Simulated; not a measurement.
# CuO (CsCl type): one cell, many starting occupations, part 3 of 4

Aim: start the open shells of CuO (CsCl type) from different occupation matrices at one fixed cell, and see in which states the SCF ends. Cell and atoms stay fixed. The cell was built by placing the elements on the sites of a structure type; the runs don't test whether it is the stable form.

DFT PBE+U (U_eff = 7 eV on Cu d), plane waves, PAW. Earlier steps stand in the parts before.

**5. Random orbitals: fully mixed, first filling**

File input.yaml:

```yaml
crystal:
  lattice:
    - [2.55255061, 0.0, 0.0]
    - [0.0, 2.55255061, 0.0]
    - [0.0, 0.0, 2.55255061]
  atoms:
    - { symbol: Cu, position: [0.0, 0.0, 0.0], spin: 1.0, spin_axis: [0.57735, 0.57735, 0.57735] }
    - { symbol: O, position: [0.5, 0.5, 0.5] }
basis:
  ecutwfc: 420
  ecutrho_ratio: 4
kpoints:
  mp_grid: { grid: [7, 7, 7] }
hamiltonian:
  xc: pbe
  hubbard:
    sites:
      - { site: 0, l: d, u_eff: 7.0, starting_ns: [{ occupation_matrix: s0 }] }
    occupation_matrices:
      s0:
        spinor_matrix:
          - [[0.92239, 0.0], [0.03408, -0.02198], [0.01509, 0.01791], [-0.01252, -0.06127], [0.02845, -0.01946], [0.06504, -0.06504], [-0.01653, 0.07658], [-0.04508, -0.00385], [0.1008, 0.0666], [-0.01227, 0.06545]]
          - [[0.03408, 0.02198], [0.93546, 0.0], [-0.00254, -0.01978], [-0.01933, 0.04963], [-0.02935, 0.0008], [-0.07658, 0.01653], [0.04718, -0.04718], [0.03049, 0.02356], [-0.0414, -0.0942], [0.039, -0.04118]]
          - [[0.01509, -0.01791], [-0.00254, 0.01978], [0.95848, 0.0], [0.02701, 0.01471], [-0.0017, 0.01687], [0.00385, 0.04508], [-0.02356, -0.03049], [0.01574, -0.01574], [-0.057, 0.0168], [-0.02073, -0.02536]]
          - [[-0.01252, 0.06127], [-0.01933, -0.04963], [0.02701, -0.01471], [0.88787, 0.0], [-0.01757, -0.04172], [-0.0666, -0.1008], [0.0942, 0.0414], [-0.0168, 0.057], [0.11219, -0.11219], [0.081, 0.033]]
          - [[0.02845, 0.01946], [-0.02935, -0.0008], [-0.0017, -0.01687], [-0.01757, 0.04172], [0.94504, 0.0], [-0.06545, 0.01227], [0.04118, -0.039], [0.02536, 0.02073], [-0.033, -0.081], [0.03409, -0.03409]]
          - [[0.06504, 0.06504], [-0.07658, -0.01653], [0.00385, -0.04508], [-0.0666, 0.1008], [-0.06545, -0.01227], [0.7923, 0.0], [0.12718, -0.08203], [0.05633, 0.06683], [-0.04672, -0.22866], [0.10617, -0.07264]]
          - [[-0.01653, -0.07658], [0.04718, 0.04718], [-0.02356, 0.03049], [0.0942, -0.0414], [0.04118, 0.039], [0.12718, 0.08203], [0.8411, 0.0], [-0.00946, -0.07384], [-0.07212, 0.18522], [-0.10953, 0.00298]]
          - [[-0.04508, 0.00385], [0.03049, -0.02356], [0.01574, 0.01574], [-0.0168, -0.057], [0.02536, -0.02073], [0.05633, -0.06683], [-0.00946, 0.07384], [0.92701, 0.0], [0.10081, 0.05491], [-0.00633, 0.06296]]
          - [[0.1008, -0.0666], [-0.0414, 0.0942], [-0.057, -0.0168], [0.11219, 0.11219], [-0.033, 0.081], [-0.04672, 0.22866], [-0.07212, -0.18522], [0.10081, -0.05491], [0.66348, 0.0], [-0.06557, -0.15572]]
          - [[-0.01227, -0.06545], [0.039, 0.04118], [-0.02073, 0.02536], [0.081, -0.033], [0.03409, 0.03409], [0.10617, 0.07264], [-0.10953, -0.00298], [-0.00633, -0.06296], [-0.06557, 0.15572], [0.87687, 0.0]]
    ns_hold: until_converged
scf:
  occupations: { method: gaussian, width: 0.05 }
  lower_state_search: "off"
  max_iter: 150
output:
  forces: true
  stress: true
  eigenvalues: true
  populations: true
  hubbard: { sites: [{ site: 0, l: d }] }
  write_density: true
  write_potential: true
  elf: true
  volumetric_format: npy
magnetization:
  noncollinear: true
  spin_orbit: true
```

The typed matrices are held until the SCF converges, then released. This run includes spin–orbit coupling.

Started as:

```bash
$ dft run input.yaml --threads 2 --pin off --max-ram 3072MiB --backend cpu --events-out ev --progress --plain --runs-dir out
```

The log of the run:

```text
Warning: crystal.symmetry: narrowed to the stabiliser of the occupation matrices — unitary ops 6 → 2, anti-unitary 6 → 0; lowered by the specified shell (site 0, l: d); largest admitted image defect 4.4e-16, smallest excluded 1.5e-1 — at a splitting's scale: the group the occupation matrices' own texture admits
Warning: output.stress: scf.convergence.dr2_threshold = 1e-7 eV (the SCF's general default) is looser than the 2e-10 eV advised for a printed stress (1e-10 eV for each atom of the cell: 2). What an SCF threshold leaves in a stress goes as its square root, and in the free energy as the threshold itself, and one threshold admits the most on a small cell: of the crystals measured, under no hybrid functional and no lock of the moments, on runs that ended without the residual-converged pass, on stresses that held no estimate of that error, the worst erred by over 100 MPa in a component at 1e-7 eV an atom and by under 5 at 1e-10. Set scf.convergence.dr2_threshold to 2e-10 eV or tighter. The threshold is an SCF's pass mark: one that does not reach it within its budget of iterations ends unconverged, or closes short of it on a stop that the run arms, and scf.convergence.dr2_threshold's page says what that costs each kind of run
Warning: RAYON_NUM_THREADS=2 ignored (pool sized by the plan → 2); use --threads N
Cu: projections on atomic orbitals take those of the free atom [Ne] 3s2 3p6 3d10 4s1, of charge +0.00 (hamiltonian.pseudopotentials.projection_atoms); the dataset's partial waves leave at most 2.0e-9 of an orbital's norm unspanned inside its sphere
O: projections on atomic orbitals take those of the free atom [He] 2s2 2p4, of charge +0.00 (hamiltonian.pseudopotentials.projection_atoms); the dataset's partial waves leave at most 1.5e-11 of an orbital's norm unspanned inside its sphere
Engine: dft, aarch64-unknown-linux-gnu
Pseudopotentials: kind: paw_fr
Pseudopotential: Cu, paw_fr, valence charge 19, recommended cutoff 420 eV (normal), Cu.paw#standard-fr
Pseudopotential: O, paw_fr, valence charge 6, recommended cutoff 420 eV (normal), O.paw#standard-fr
Functional definition: PBE
  parameter kappa = 0.804
  parameter beta = 0.06672455060314922
  exchange = pbe_x(kappa = kappa, mu = beta*pi^2/3)
  correlation = pbe_c(beta = beta)
Crystal: 2 atoms, lattice volume = 16.631 Å³
Basis set: ecut = 420 eV, 341 PW (Γ), exchange–correlation on 36×36×36 points (8 copies of the dense FFT grid, shifted against one another)
Bands: 34, of which v1, the nominal top of the filled ones, is band 25 counted from 1 (24 counted from 0)
Symmetry: 2 space group operations
k-points: 172 of 343
Projection manifold: j_resolved (fully-relativistic pseudo-atomic orbitals)
Non-local potential: Cu, projectors of the file, l = 0: 3, l = 1: 4, l = 2: 6, l = 3: 2
Non-local potential: O, projectors of the file, l = 0: 2, l = 1: 4, l = 2: 2
PAW form: soft (Blöchl's): semilocal exchange-correlation on the pseudo side does not see the compensation charge
PAW one-centre angular grid: Cu, 590 points (default); XC on 64 Gauss nodes
PAW one-centre angular grid: O, 110 points (default); XC on 64 Gauss nodes
Initial density: superposition of atomic densities (chi_scale 0.1, normalization cell, long waves kept (reshape's long-wave potential 0.00 eV rms))
Starting moments: Σ|m| = 1 μB on 1 of 2 sites
Initial wavefunctions: pseudopotential atomic-orbital guess
Functional: x = pbe(κ = 0.804, μ = 0.2195149727645171), c = pbe(β = 0.06672455060314922)
SCF iter   1: F=—  HF=-7187.724087 eV  |F-HF|=—  |Δ(HF+E_count)|=         —  Δρ=1.03e-1  dr2=1.30e0  dr2_m=9.26e-2  ethr=3.10e-3  |M|=9.99e-1 ∫|m|=1.00e0 μB  |m|>n=0.0e0 m-floor=0.0e0 τ_xc=1.2e-16 mc-row=0.0e0  β_m=0.30  ⟨swp⟩=6.3  Hψ=27564  notcnv=0  defer=46
preconditioner: auto → none  [insulator: Δε(μ)=0.548 eV  Ē_g=17.785 eV  σ=0.050 eV  W_gap=1.00  n_scr=6 (ndim 8)  ℏωp=37.5 eV  f_vac=0.000  D(μ)=0.00/eV (n_scr^D=0)  ε∞_Penn≈5.5]
SCF iter   2: F=—  HF=-7187.766976 eV  |F-HF|=—  |Δ(HF+E_count)|=   4.29e-2  Δρ=1.08e-1  dr2=1.42e0  dr2_m=4.13e-1  ethr=3.10e-3  |M|=7.34e-1 ∫|m|=7.37e-1 μB  |m|>n=0.0e0 m-floor=0.0e0 τ_xc=2.6e-4 mc-row=0.0e0  β_m=0.30  ⟨swp⟩=2.2  Hψ=10442  notcnv=0  defer=396
SCF iter   3: F=—  HF=-7187.720050 eV  |F-HF|=—  |Δ(HF+E_count)|=   4.69e-2  Δρ=6.14e-2  dr2=4.37e-1  dr2_m=4.04e-2  ethr=3.10e-3  |M|=9.99e-1 ∫|m|=1.00e0 μB  |m|>n=0.0e0 m-floor=0.0e0 τ_xc=2.8e-4 mc-row=0.0e0  β_m=1.00  ⟨swp⟩=2.3  Hψ=9057  notcnv=0  defer=403
SCF iter   4: F=—  HF=-7187.731746 eV  |F-HF|=—  |Δ(HF+E_count)|=   1.17e-2  Δρ=2.47e-2  dr2=9.43e-2  dr2_m=5.53e-2  ethr=1.75e-3  |M|=9.67e-1 ∫|m|=9.73e-1 μB  |m|>n=0.0e0 m-floor=0.0e0 τ_xc=4.7e-4 mc-row=0.0e0  β_m=0.30  ⟨swp⟩=2.5  Hψ=9740  notcnv=0  defer=396
SCF iter   5: F=—  HF=-7187.736268 eV  |F-HF|=—  |Δ(HF+E_count)|=   4.52e-3  Δρ=1.20e-2  dr2=1.78e-2  dr2_m=2.92e-3  ethr=3.77e-4  |M|=9.99e-1 ∫|m|=1.01e0 μB  |m|>n=0.0e0 m-floor=0.0e0 τ_xc=4.9e-4 mc-row=0.0e0  β_m=1.00  ⟨swp⟩=2.2  Hψ=7399  notcnv=0  defer=396
SCF iter   6: F=—  HF=-7187.744345 eV  |F-HF|=—  |Δ(HF+E_count)|=   8.08e-3  Δρ=5.32e-3  dr2=3.43e-3  dr2_m=6.97e-4  ethr=7.12e-5  |M|=9.99e-1 ∫|m|=1.01e0 μB  |m|>n=0.0e0 m-floor=0.0e0 τ_xc=5.2e-4 mc-row=0.0e0  β_m=0.30  ⟨swp⟩=1.0  Hψ=7203  notcnv=0  defer=396
SCF iter   7: F=—  HF=-7187.747656 eV  |F-HF|=—  |Δ(HF+E_count)|=   3.31e-3  Δρ=2.98e-3  dr2=8.00e-5  dr2_m=9.63e-4  ethr=1.37e-5  |M|=9.99e-1 ∫|m|=1.01e0 μB  |m|>n=0.0e0 m-floor=0.0e0 τ_xc=5.4e-4 mc-row=0.0e0  β_m=0.30  ⟨swp⟩=1.1  Hψ=5469  notcnv=0  defer=396
Mixer restart at iter 7: flushing history
spin-set hold released at iteration 7 (site moments contracting): the magnetisation degrees of freedom join the quasi-Newton model from the next iteration; the mixer history was flushed
SCF iter   8: F=—  HF=-7187.749473 eV  |F-HF|=—  |Δ(HF+E_count)|=   1.82e-3  Δρ=2.70e-3  dr2=8.50e-5  dr2_m=8.09e-4  ethr=3.20e-7  |M|=9.99e-1 ∫|m|=1.01e0 μB  |m|>n=0.0e0 m-floor=0.0e0 τ_xc=5.5e-4 mc-row=0.0e0  β_m=0.65  ⟨swp⟩=2.0  Hψ=9560  notcnv=0  defer=396
SCF iter   9: F=—  HF=-7187.753431 eV  |F-HF|=—  |Δ(HF+E_count)|=   3.96e-3  Δρ=1.00e-2  dr2=1.38e-2  dr2_m=9.93e-4  ethr=3.20e-7  |M|=9.99e-1 ∫|m|=1.01e0 μB  |m|>n=0.0e0 m-floor=0.0e0 τ_xc=5.7e-4 mc-row=0.0e0  β_m=0.34  ⟨swp⟩=3.0  Hψ=11797  notcnv=0  defer=396  recentre
[... 17 lines left out ...]
SCF iter  26: F=—  HF=-7189.011515 eV  |F-HF|=—  |Δ(HF+E_count)|=   6.77e-2  Δρ=1.11e-2  dr2=1.55e-2  dr2_m=1.33e-2  ethr=5.44e-11  |M|=9.98e-1 ∫|m|=1.08e0 μB  |m|>n=0.0e0 m-floor=0.0e0 τ_xc=5.7e-4 mc-row=0.0e0  β_m=0.99  ⟨swp⟩=6.1  Hψ=26914  notcnv=0  defer=410
SCF iter  27: F=—  HF=-7189.044963 eV  |F-HF|=—  |Δ(HF+E_count)|=   3.34e-2  Δρ=9.43e-3  dr2=8.83e-3  dr2_m=1.42e-3  ethr=5.44e-11  |M|=9.98e-1 ∫|m|=1.09e0 μB  |m|>n=0.0e0 m-floor=0.0e0 τ_xc=4.2e-4 mc-row=0.0e0  β_m=0.95  ⟨swp⟩=5.8  Hψ=24286  notcnv=0  defer=410
SCF iter  28: F=—  HF=-7189.045327 eV  |F-HF|=—  |Δ(HF+E_count)|=   3.64e-4  Δρ=1.14e-2  dr2=1.67e-2  dr2_m=3.15e-3  ethr=5.44e-11  |M|=9.98e-1 ∫|m|=1.09e0 μB  |m|>n=0.0e0 m-floor=0.0e0 τ_xc=3.1e-4 mc-row=0.0e0  β_m=0.97  ⟨swp⟩=5.2  Hψ=21412  notcnv=0  defer=410
SCF iter  29: F=—  HF=-7189.042883 eV  |F-HF|=—  |Δ(HF+E_count)|=   2.44e-3  Δρ=6.10e-3  dr2=5.05e-3  dr2_m=1.24e-3  ethr=5.44e-11  |M|=9.98e-1 ∫|m|=1.09e0 μB  |m|>n=0.0e0 m-floor=0.0e0 τ_xc=2.3e-4 mc-row=0.0e0  β_m=0.99  ⟨swp⟩=5.0  Hψ=20399  notcnv=0  defer=410
SCF iter  30: F=—  HF=-7189.043375 eV  |F-HF|=—  |Δ(HF+E_count)|=   4.92e-4  Δρ=6.20e-4  dr2=4.50e-5  dr2_m=3.06e-5  ethr=5.44e-11  |M|=9.98e-1 ∫|m|=1.09e0 μB  |m|>n=0.0e0 m-floor=0.0e0 τ_xc=1.9e-4 mc-row=0.0e0  β_m=0.99  ⟨swp⟩=5.2  Hψ=21365  notcnv=0  defer=410
SCF iter  31: F=—  HF=-7189.043392 eV  |F-HF|=—  |Δ(HF+E_count)|=   1.63e-5  Δρ=1.28e-4  dr2=8.81e-7  dr2_m=1.33e-6  ethr=5.44e-11  |M|=9.98e-1 ∫|m|=1.09e0 μB  |m|>n=0.0e0 m-floor=0.0e0 τ_xc=1.8e-4 mc-row=0.0e0  β_m=1.00  ⟨swp⟩=3.6  Hψ=14436  notcnv=0  defer=410
SCF iter  32: F=—  HF=-7189.043393 eV  |F-HF|=—  |Δ(HF+E_count)|=   1.67e-6  Δρ=1.10e-4  dr2=1.56e-6  dr2_m=2.81e-7  ethr=5.44e-11  |M|=9.98e-1 ∫|m|=1.09e0 μB  |m|>n=0.0e0 m-floor=0.0e0 τ_xc=1.7e-4 mc-row=0.0e0  β_m=1.00  ⟨swp⟩=3.2  Hψ=11716  notcnv=0  defer=410
iter 33 did not close the SCF: its close was put off for a magnetic moment that had not settled (scf_convergence_deferred on its scf_iter line)
SCF iter  33: F=-7189.043393 eV  HF=-7189.043393 eV  |F-HF|=6.89e-9  |Δ(HF+E_count)|=   8.35e-8  Δρ=7.08e-6  dr2=1.96e-9  dr2_m=3.48e-9  ethr=5.44e-11  |M|=9.98e-1 ∫|m|=1.09e0 μB  |m|>n=0.0e0 m-floor=0.0e0 τ_xc=1.7e-4 mc-row=0.0e0  β_m=1.00  ⟨swp⟩=10.2  Hψ=38009  notcnv=0
SCF iter  34: F=-7189.043393 eV  HF=-7189.043393 eV  |F-HF|=1.43e-9  |Δ(HF+E_count)|=   1.43e-8  Δρ=4.16e-6  dr2=2.03e-9  dr2_m=9.49e-10  ethr=7.82e-12  |M|=9.98e-1 ∫|m|=1.09e0 μB  |m|>n=0.0e0 m-floor=0.0e0 τ_xc=1.7e-4 mc-row=0.0e0  ⟨swp⟩=4.0  Hψ=29070  notcnv=0
WARN: hamiltonian.hubbard: on 1 of 1 specified blocks the occupation matrix of this SCF's result fails the test of the specified filling. At site 0 (sites count from 0 in the list of atoms of the cell that this SCF solves) the least filled combination of the orbitals specified full has occupation 0.906, and the fullest combination of the orbitals specified empty has occupation 0.959; the filling counts as kept where the first is at least 0.75 and exceeds the second by more than 0.25. The state of this SCF's result may not hold the specified filling, though these bounds can also misjudge a state that does. This warning does not say which state is lower in energy, or whether the specified filling is a self-consistent state at all; see hamiltonian.hubbard.sites[].starting_ns, Limitations, and scf.initial_density.shell_occupations in the input reference
SCF 1 converged in 34 iterations: F = -7189.043393 eV  dr2 = 2.03e-9
SCF converged after 34 iterations
Magnetization: |M| = 0.9981 μB,  M = (+0.4895, +0.5325, +0.6878) μB
Absolute magnetization: 1.0852 μB (∫|m|, with the PAW one-centre terms)
  site 0: m = (+0.1542, +0.1677, +0.2166) μB, |m| = 0.3143 μB  (R = 0.91 Å)
  site 1: m = (+0.3471, +0.3776, +0.4877) μB, |m| = 0.7078 μB  (R = 0.91 Å)
Free energy (F): -7189.043393 eV
Harris-Foulkes:  -7189.043393 eV  (|F-HF|=1.43e-9)
Internal energy: -7189.042174 eV  (E = F + TS)
E sigma→0 (E₀):  -7189.042784 eV
Entropy (-TS):   -0.001219 eV (-0.609 meV/atom)
Fermi energy:    14.650890 eV
--- Per-component energies (eV) ---
  E_band       = -351.231021
  E_kinetic    = 475.036264
  E_local      = -4332.377480  (includes V_loc(G=0)·N_el)
  E_nonlocal   = 454.786485
  E_hartree    = 1900.398482
  E_xc         = -161.730267
  E_vxc        = -207.703109  (∫ρ·V_xc dr)
  E_hubbard    = 0.991061  (on-site DFT+U / exact-exchange correction)
  E_vhub       = -31.933372  (the Hubbard potential's part of the band-sum identity)
  E_paw        = -1833.232630  (= ΣΔE_a)
  E_vpaw       = -509.836565  (= ΣTr[D̂ρ^β])
  E_aug_tail   = 0.002747  (compensation charges beyond the density's cutoff)
  E_ewald      = -3692.916837
  E_smearing   = -0.001219  (= −TS)
  E_closure    = 0.000000  (closes the sum)
  Σ components = -7189.043393   (vs F -7189.043393, Δ=0.00e0)
--- Hubbard shell moments (per corrected site; Tr N, ν in electrons; μ in μ_B) ---
  shell 0: Tr N=9.6902  μ_S=(+0.1365, +0.1485, +0.1918)  μ_L=(+0.0202, +0.0220, +0.0286)  μ=(+0.1566, +0.1705, +0.2204)  ν=0.0102 along (+0.490, +0.533, +0.689)
--- Specified on-site occupations, and those of the state reported ---
  electrons in the specified blocks: 8.7500 specified, 9.6902 found
  site 0 (l=d): largest change of an orbital's occupation 0.9409; electrons 8.7500 specified, 9.6902 found; spectral distance 0.8827
--- Forces (eV/Å), atoms counted from 1 ---
  atom   1  Cu     0.00000000     0.00000000     0.00000000
  atom   2  O      0.00000000     0.00000000     0.00000000
  max |Σ_I F_I| component: 0.00e0 eV/Å
--- Stress (GPa, compression-positive) ---
       29.310692       0.031906       0.057980
        0.031877      29.311102       0.067718
        0.057871       0.067634      29.314064
  P = ⅓ Tr σ = 29.3120 GPa (293.120 kbar)
--- Band table (eV; the first three rows and the last of 172) ---
  k-point 0: bands = ["-95.6617", "-95.2390", "-54.6826", "-54.5436", "-52.2199", "-52.0646", "-51.9309", "-51.8105", "-5.4669", "-4.4945", "9.2757", "9.2760", "9.4347", "9.4353", "11.1834", "11.2368", "11.2883", "12.2136", "12.3403", "12.3695", "12.3891", "12.4058", "12.4722", "13.5455", "13.5634", "13.5814", "16.6871", "17.0217", "31.9009", "31.9010", "31.9649", "31.9650", "36.2557", "36.3256"]
[... 3 lines left out ...]
Occupation matrices written to <dir>
--- Löwdin populations: 2 sites ---
  site symbol       q [e]
     0     Cu     18.1641
     1      O      6.7388
  spilling = 0.003883 (of n_electrons = 25.000000)
--- Occupation matrices: 1 shell (run DFT+U table (all-electron-ortho-atomic); ε = 1.68e-3) ---
  Cu0 d_3D: site group Oh (m-3m)
  Cu0 d_3D spinor Tr n = 9.6902  λ = 0.896 0.907 0.916 0.993 0.993 0.996 0.996 0.998 0.998 0.998  [yz 0.38 (T2g 1.00) E5/2g(0.70) | xy 0.48 (T2g 1.00) G3/2g(0.63) | yz 0.38 (T2g 1.00) G3/2g(1.00) | 2× z2 0.50 (Eg 1.00) G3/2g(1.00) | 2× z2 0.50 (Eg 1.00) G3/2g(1.00) | 3× yz 0.33 (T2g 1.00) G3/2g(0.69)]
  specified occupation → Cu0 d_3D spinor: matrix, ‖Δ‖_F = 0.9478, Tr Δ = -0.9402, displaced = 0.6289, d_λ = 0.8827; orbital distance = 1.1936
  Tr n, λ and their labels are of the run-group-symmetrised matrices; stabiliser: 2 of 96 elements of G0×{1,Θ} (closed), max defect 1.3e-15 at τ = 3.6e-4
```

Run time: 71 s. Hardware: 2 threads of Arm Neoverse V2, shared host; peak memory 0.61 GiB.

End state: no gap, pressure 29.3 GPa, moments in spheres Cu1 (0.15, 0.17, 0.22); O2 (0.35, 0.38, 0.49) μB, largest force component 0.00 eV/Å, 2 symmetry operations imposed. The program reports that the typed filling wasn't kept.

The shells' filling, with natural orbitals sorted by occupation:

```
         shell     channel  electrons  over 0.8  0.2 to 0.8  under 0.2
Cu 3d (atom 1)  both spins       9.69        10           0          0
```

Spin moments on the atoms, as numbers:

```
atom  x (μB)  y (μB)  z (μB)
 Cu1    0.15    0.17    0.22
  O2    0.35    0.38    0.49
```

Density in a lattice plane of the grid's cell (edges 2.55 and 2.55 Å, at 0.000 of the third edge), which holds Cu.

Values in e/Å³, 12 rows by 12 columns:
```
45.77 30.30 10.58  2.76  0.72  0.29  0.22  0.29  0.72  2.76 10.59 30.30
15.05 10.58  4.39  1.42  0.47  0.25  0.20  0.25  0.47  1.42  4.39 10.59
 3.60  2.76  1.42  0.60  0.30  0.21  0.19  0.21  0.30  0.60  1.42  2.76
 0.86  0.72  0.47  0.30  0.22  0.19  0.18  0.19  0.22  0.30  0.47  0.72
 0.32  0.29  0.25  0.21  0.19  0.18  0.18  0.18  0.19  0.21  0.25  0.29
 0.23  0.22  0.20  0.19  0.18  0.18  0.18  0.18  0.18  0.19  0.20  0.22
 0.32  0.29  0.25  0.21  0.19  0.18  0.18  0.18  0.19  0.21  0.25  0.29
 0.86  0.72  0.47  0.30  0.22  0.19  0.18  0.19  0.22  0.30  0.47  0.72
 3.60  2.76  1.42  0.60  0.30  0.21  0.19  0.21  0.30  0.60  1.42  2.76
15.05 10.59  4.39  1.42  0.47  0.25  0.20  0.25  0.47  1.42  4.39 10.58
45.77 30.30 10.59  2.76  0.72  0.29  0.22  0.29  0.72  2.76 10.58 30.30
70.56 45.77 15.05  3.60  0.86  0.32  0.23  0.32  0.86  3.60 15.05 45.77
```
Columns run along the first of these edges and rows up along the second, over one cell in 12 and 12 even steps from the bottom left corner. Atoms in the plane (fractional): Cu at (0.00, 0.00).

ELF in the same plane.

Values, 12 rows by 12 columns:
```
0.83 0.70 0.41 0.23 0.16 0.12 0.11 0.12 0.16 0.23 0.41 0.70
0.50 0.41 0.27 0.18 0.13 0.11 0.10 0.11 0.13 0.18 0.27 0.41
0.25 0.23 0.18 0.14 0.10 0.09 0.09 0.09 0.10 0.14 0.18 0.23
0.17 0.16 0.13 0.10 0.09 0.08 0.08 0.08 0.09 0.10 0.13 0.16
0.12 0.12 0.11 0.09 0.08 0.08 0.07 0.08 0.08 0.09 0.11 0.12
0.11 0.11 0.10 0.09 0.08 0.07 0.07 0.07 0.08 0.09 0.10 0.11
0.12 0.12 0.11 0.09 0.08 0.08 0.07 0.08 0.08 0.09 0.11 0.12
0.17 0.16 0.13 0.10 0.09 0.08 0.08 0.08 0.09 0.10 0.13 0.16
0.25 0.23 0.18 0.14 0.10 0.09 0.09 0.09 0.10 0.14 0.18 0.23
0.50 0.41 0.27 0.18 0.13 0.11 0.10 0.11 0.13 0.18 0.27 0.41
0.83 0.70 0.41 0.23 0.16 0.12 0.11 0.12 0.16 0.23 0.41 0.70
0.92 0.83 0.50 0.25 0.17 0.12 0.11 0.12 0.17 0.25 0.50 0.83
```
Columns run along the first of these edges and rows up along the second, over one cell in 12 and 12 even steps from the bottom left corner. Atoms in the plane (fractional): Cu at (0.00, 0.00).

Both are smooth fields of the valence electrons: close to the nuclei they are not physical.

Maxima of ELF outside the ion cores: 0.80 in the shell around O, 0.6 Å from O.

The z part of the spin density in a lattice plane of the grid's cell (edges 2.55 and 2.55 Å, at 0.000 of the third edge), which holds Cu.

Ten even steps from ' ' (-0.01 e/Å³) to '@' (1.07 e/Å³):
```
##**++--..                              ..--++**
++==--::..                              ..::--==
::......                                  ......
                                                
                                                
                                                
                                                
                                                
                                                
                                                
                                                
                                                
                                                
                                                
                                                
                                                
::......                                  ......
++==--::..                              ..::--==
##**++--..                              ..--++**
@@%%**--..                              ..--**%%
```
Columns run along the first of these edges and rows up along the second, over one cell in 24 and 20 even steps from the bottom left corner. Atoms in the plane (fractional): Cu at (0.00, 0.00).

ELF in the plane through atom 1 (Cu) and two of its nearest O neighbours, 7.2 Å on a side, that atom in the middle and its first bond to the right.

Values, 10 rows by 13 columns:
```
0.79 0.48 0.11 0.24 0.24 0.10 0.39 0.78 0.71 0.14 0.18 0.29 0.14
0.12 0.20 0.15 0.12 0.52 0.70 0.25 0.09 0.17 0.18 0.11 0.30 0.70
0.22 0.89 0.30 0.18 0.77 0.46 0.68 0.13 0.68 0.61 0.12 0.73 0.45
0.12 0.14 0.12 0.10 0.29 0.43 0.15 0.11 0.14 0.12 0.11 0.13 0.48
0.13 0.48 0.77 0.78 0.18 0.20 0.50 0.21 0.20 0.78 0.76 0.49 0.13
0.13 0.49 0.76 0.78 0.20 0.21 0.50 0.20 0.18 0.78 0.77 0.48 0.13
0.48 0.13 0.11 0.12 0.14 0.11 0.15 0.43 0.29 0.10 0.12 0.14 0.12
0.45 0.73 0.12 0.61 0.68 0.13 0.68 0.46 0.77 0.18 0.30 0.89 0.22
0.70 0.30 0.11 0.18 0.17 0.09 0.25 0.70 0.52 0.12 0.15 0.20 0.12
0.14 0.29 0.18 0.14 0.71 0.78 0.39 0.10 0.24 0.24 0.11 0.48 0.79
```
Atoms in the plane (Å from the middle): O (-0.7, 2.1), Cu (1.5, 2.1), O (2.2, 0.0), Cu (-2.9, 2.1), O (-2.2, 0.0), Cu (0.0, 0.0), O (0.7, -2.1), Cu (2.9, -2.1), Cu (-1.5, -2.1).

[end of part 3 of 4]
